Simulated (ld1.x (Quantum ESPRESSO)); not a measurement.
**Rh: generating and testing an ultrasoft potential**

Aim: build the potential from the settings below, then test how well it stands in for the atom: other configurations, scattering, ghost states and the plane-wave cutoff that it needs.

Method: ld1.x (Quantum ESPRESSO) 7.5, revPBE, scalar-relativistic.

## 1. Settings

The settings as typed:

- element: rhodium (Rh, Z = 45)
- type: ultrasoft
- frozen core: [Ar] 3d10
- valence charge: 17
- reference configuration: 4s2 4p6 4d6 5s0 5p0 (charge +3)
- partial waves: 4s (bound): rcut 1.25, rcutus 1.50 bohr; 5s (bound, empty): rcut 1.25, rcutus 1.50 bohr; 4p (bound): rcut 1.55, rcutus 2.10 bohr; 5p (bound, empty): rcut 1.55, rcutus 2.10 bohr; 4d (bound): rcut 1.15, rcutus 1.40 bohr; 4d channel at -2.5 Ry: rcut 1.15, rcutus 1.40 bohr; 4f channel at 0.2 Ry: rcut 1.65, rcutus 1.90 bohr; 4f channel at 1.2 Ry: rcut 1.65, rcutus 1.90 bohr
- local potential: all-electron potential smoothed inside 1.60 bohr (lloc = -1)
- core correction: a·sin(br)/r model core inside 0.70 bohr
- augmentation charge: built from norm-conserving waves at rcut, not smoothed further

An earlier all-electron run gives the scale for the radii.

All-electron outer shells of the reference configuration (revPBE, scalar-relativistic, ld1.x):

```tsv
shell	level (eV)	outermost node (bohr)	outermost maximum (bohr)
3d	-337.41	–	0.29
4s	-118.48	0.47	0.88
4p	-86.02	0.47	0.94
4d	-39.44	0.46	1.11
5s	-29.53	1.16	2.24
5p	-22.56	1.29	2.60
4f	-9.86	–	3.64
```

## 2. Generation

Rh.in reads:

```
 &input
   title='Rh', zed=45., rel=1, dft='REVPBE', iswitch=3,
   config='[Kr] 4d6 4f-2 5s0 5p0',
   nld=4, rlderiv=2.30, eminld=-11.0, emaxld=5.0, deld=0.04
 /
 &inputp
   pseudotype=3, tm=.true., lloc=-1, rcloc=1.60,
   nlcc=.true., rcore=0.70,
   file_pseudopw='Rh.UPF', file_wfcaegen='ae.wfc', file_wfcncgen='nc.wfc', file_beta='beta', file_chi='chi', file_wfcusgen='us.wfc'
 /
8
4S  1  0   2.00   0.00  1.25  1.50  0.0
5S  2  0   0.00   0.00  1.25  1.50  0.0
4P  2  1   6.00   0.00  1.55  2.10  0.0
5P  3  1   0.00   0.00  1.55  2.10  0.0
4D  3  2   6.00   0.00  1.15  1.40  0.0
4D  3  2   0.00  -2.50  1.15  1.40  0.0
4F  4  3  -2.00   0.20  1.65  1.90  0.0
4F  4  3  -2.00   1.20  1.65  1.90  0.0
 &test
   configts(1)='4s2 4p6 4d6 5s0 5p0'
 /
```

Launch:

```console
$ ld1.x < Rh.in > Rh.out
```

What the program wrote to Rh.out (without the banner and most projector matrices):

```text
     Program LD1 v.7.5
     --------------------------- All-electron run ----------------------------

     Rh
     scalar relativistic calculation

     atomic number is 45.00
     dft =REVPBE   lsd =0 sic =0 latt =0  beta=0.20 tr2=1.0E-14
     Exchange-correlation= REVPBE
                           (   1   4   4   4   0   0   0)
     mesh =1233 r(mesh) =  98.82371 a.u. xmin = -7.00 dx = 0.01250
     1 Ry =  13.60569312 eV, c = 137.03599908

     n l     nl                  e(Ry)          e(Ha)          e(eV)
     1 0     1S 1( 2.00)     -1696.1110      -848.0555    -23076.7660
     2 0     2S 1( 2.00)      -248.2225      -124.1112     -3377.2389
     2 1     2P 1( 6.00)      -222.7123      -111.3561     -3030.1546
     3 0     3S 1( 2.00)       -46.5803       -23.2901      -633.7567
     3 1     3P 1( 6.00)       -38.1947       -19.0974      -519.6660
     4 0     4S 1( 2.00)        -8.7078        -4.3539      -118.4753
     4 1     4P 1( 6.00)        -6.3221        -3.1610       -86.0163
     3 2     3D 1(10.00)       -24.7993       -12.3997      -337.4117
     4 2     4D 1( 6.00)        -2.8987        -1.4493       -39.4386
     5 0     5S 1( 0.00)        -2.1703        -1.0851       -29.5278
     5 1     5P 1( 0.00)        -1.6582        -0.8291       -22.5608

     final scf error:  4.1E-15 reached in  32 iterations

     Etot =   -9564.316796 Ry,   -4782.158398 Ha, -130129.159258 eV

     Ekin =    9905.790175 Ry,    4952.895087 Ha,  134775.141257 eV
     Encl =  -22974.329140 Ry,  -11487.164570 Ha, -312581.671990 eV
     Eh   =    3779.448905 Ry,    1889.724453 Ha,   51422.021981 eV
     Exc  =    -275.226736 Ry,    -137.613368 Ha,   -3744.650506 eV

     normalization and overlap integrals

     s(1S/1S) =  1.000000  <r> =   0.0326  <r2> =    0.0014  r(max) =   0.0211
     s(2S/2S) =  1.000000  <r> =   0.1419  <r2> =    0.0237  r(max) =   0.1201
     s(2P/2P) =  1.000000  <r> =   0.1237  <r2> =    0.0187  r(max) =   0.0959
     s(3S/3S) =  1.000000  <r> =   0.3905  <r2> =    0.1745  r(max) =   0.3520
     s(3P/3P) =  1.000000  <r> =   0.3904  <r2> =    0.1771  r(max) =   0.3433
     s(4S/4S) =  1.000000  <r> =   0.9730  <r2> =    1.0710  r(max) =   0.8766
     s(4P/4P) =  1.000000  <r> =   1.0643  <r2> =    1.2933  r(max) =   0.9449
     s(3D/3D) =  1.000000  <r> =   0.3702  <r2> =    0.1638  r(max) =   0.2918
     s(4D/4D) =  1.000000  <r> =   1.3667  <r2> =    2.2021  r(max) =   1.1116
     s(5S/5S) =  1.000000  <r> =   2.4738  <r2> =    6.8520  r(max) =   2.2386
     s(5P/5P) =  1.000000  <r> =   2.8860  <r2> =    9.3262  r(max) =   2.6008

     ------------------------ End of All-electron run ------------------------

     --------------------- Generating US pseudopotential ---------------------

      Generating local potential from pseudized AE potential:
      Matching radius rcloc =   1.6000

      Local pseudo, rcloc= 1.597 Estimated cut-off energy=     9.21 Ry

      Computing core charge for nlcc:

       r > 0.70 : true rho core
       r < 0.70 : rho core = a sin(br)/r    a=  22.21  b=   3.92

      Integrated core pseudo-charge :   4.89

      Wfc   4S  rcut= 1.244  Using Troullier-Martins method
      Wfc-us  4S rcutus= 1.482  Estimated cut-off energy=    24.73 Ry

      Wfc   5S  rcut= 1.244  Using Troullier-Martins method
      Wfc-us  5S rcutus= 1.482  Estimated cut-off energy=    49.55 Ry

      Wfc   4P  rcut= 1.558  Using Troullier-Martins method
      Wfc-us  4P rcutus= 2.103  Estimated cut-off energy=    20.17 Ry

      Wfc   5P  rcut= 1.558  Using Troullier-Martins method
      Wfc-us  5P rcutus= 2.103  Estimated cut-off energy=    15.73 Ry

      Wfc   4D  rcut= 1.154  Using Troullier-Martins method
      Wfc-us  4D rcutus= 1.410  Estimated cut-off energy=    57.50 Ry

      Wfc   4D  rcut= 1.154  Using Troullier-Martins method
      Wfc-us  4D rcutus= 1.410  Estimated cut-off energy=    58.61 Ry

      Wfc   4F  rcut= 1.638  Using Troullier-Martins method
      Wfc-us  4F rcutus= 1.903  Estimated cut-off energy=    42.38 Ry

      Wfc   4F  rcut= 1.638  Using Troullier-Martins method
      Wfc-us  4F rcutus= 1.903  Estimated cut-off energy=    45.74 Ry

     ------------------- End of pseudopotential generation -------------------

     [... the all-electron block is printed once more ...]


     Computing logarithmic derivative in   2.30968
     Computing logarithmic derivative in   2.30968
     Computing the partial wave expansion
     R is outside the sphere for l=    0 j= 0.00
     R is outside the sphere for l=    0 j= 0.00
     R is outside the sphere for l=    1 j= 0.00
     R is outside the sphere for l=    1 j= 0.00
     R is outside the sphere for l=    2 j= 0.00
     R is outside the sphere for l=    2 j= 0.00
     R is outside the sphere for l=    3 j= 0.00
     R is outside the sphere for l=    3 j= 0.00

     ---------------------- Testing the pseudopotential ----------------------

     Rh
     scalar relativistic calculation

     atomic number is 45.00   valence charge is 17.00
     dft =REVPBE   lsd =0 sic =0 latt =0  beta=0.20 tr2=1.0E-14
     mesh =1233 r(mesh) =  98.82371 xmin = -7.00 dx = 0.01250

     n l     nl             e AE (Ry)        e PS (Ry)    De AE-PS (Ry)
     1 0     4S   1( 2.00)       -8.70778       -8.70778       -0.00000
     2 1     4P   1( 6.00)       -6.32208       -6.32209        0.00000
     3 2     4D   1( 6.00)       -2.89868       -2.89869        0.00001
     2 0     5S   1( 0.00)       -2.17026       -1.91344       -0.25681  !
     3 1     5P   1( 0.00)       -1.65819       -1.45822       -0.19998  !

     eps = 1.4E-15  iter =  4

     Etot =   -9564.316796 Ry,   -4782.158398 Ha, -130129.159258 eV
     Etotps =  -228.691220 Ry,    -114.345610 Ha,   -3111.502562 eV

     Ekin =      59.385674 Ry,      29.692837 Ha,     807.983250 eV
     Encl =    -413.152508 Ry,    -206.576254 Ha,   -5621.226231 eV
     Ehrt =     149.823336 Ry,      74.911668 Ha,    2038.450332 eV
     Ecxc =     -34.226707 Ry,     -17.113353 Ha,    -465.678067 eV
     (Ecc =     -11.501123 Ry,      -5.750561 Ha,    -156.480750 eV)
     Epseu=       9.478985 Ry,       4.739492 Ha,     128.968154 eV

     ---------------------- End of pseudopotential test ----------------------
```

It took 1.9 s on 1 thread, shared host. This counts the later configuration tests of the new file too.

All-electron and pseudo partial waves u(r) = r·R(r), from the program's wave files:

```
r (bohr)    4d AE   4d PS    4s AE   4s PS
   0.105  -0.2158  0.0042   0.4112  0.3491
   0.210  -0.4508  0.0320  -0.3637  0.6749
   0.315  -0.3798  0.1000  -0.6394  0.9566
   0.420  -0.1235  0.2125  -0.2465  1.1779
   0.525   0.1769  0.3605   0.3232  1.3287
   0.630   0.4448  0.5248   0.7868  1.4056
   0.735   0.6523  0.6810   1.0666  1.4123
   0.840   0.7947  0.8075   1.1784  1.3582
   0.945   0.8790  0.8907   1.1686  1.2572
   1.050   0.9164  0.9278   1.0837  1.1253
   1.155   0.9189  0.9264   0.9612  0.9789
   1.260   0.8967  0.8992   0.8260  0.8319
   1.365   0.8579  0.8580   0.6936  0.6946
   1.470   0.8087  0.8087   0.5724  0.5724
   1.575   0.7536  0.7536   0.4659  0.4659
   1.680   0.6958  0.6958   0.3751  0.3751
   1.785   0.6378  0.6378   0.2994  0.2994
   1.890   0.5811  0.5811   0.2372  0.2372
   1.995   0.5267  0.5267   0.1868  0.1868
   2.100   0.4753  0.4753   0.1463  0.1463
   2.205   0.4274  0.4274   0.1142  0.1142
   2.310   0.3832  0.3832   0.0888  0.0888
   2.415   0.3426  0.3426   0.0687  0.0687
   2.520   0.3056  0.3056   0.0531  0.0531
   2.625   0.2720  0.2720   0.0409  0.0409
   2.730   0.2416  0.2416   0.0315  0.0315
```

(Continued in part 2 of 2.)
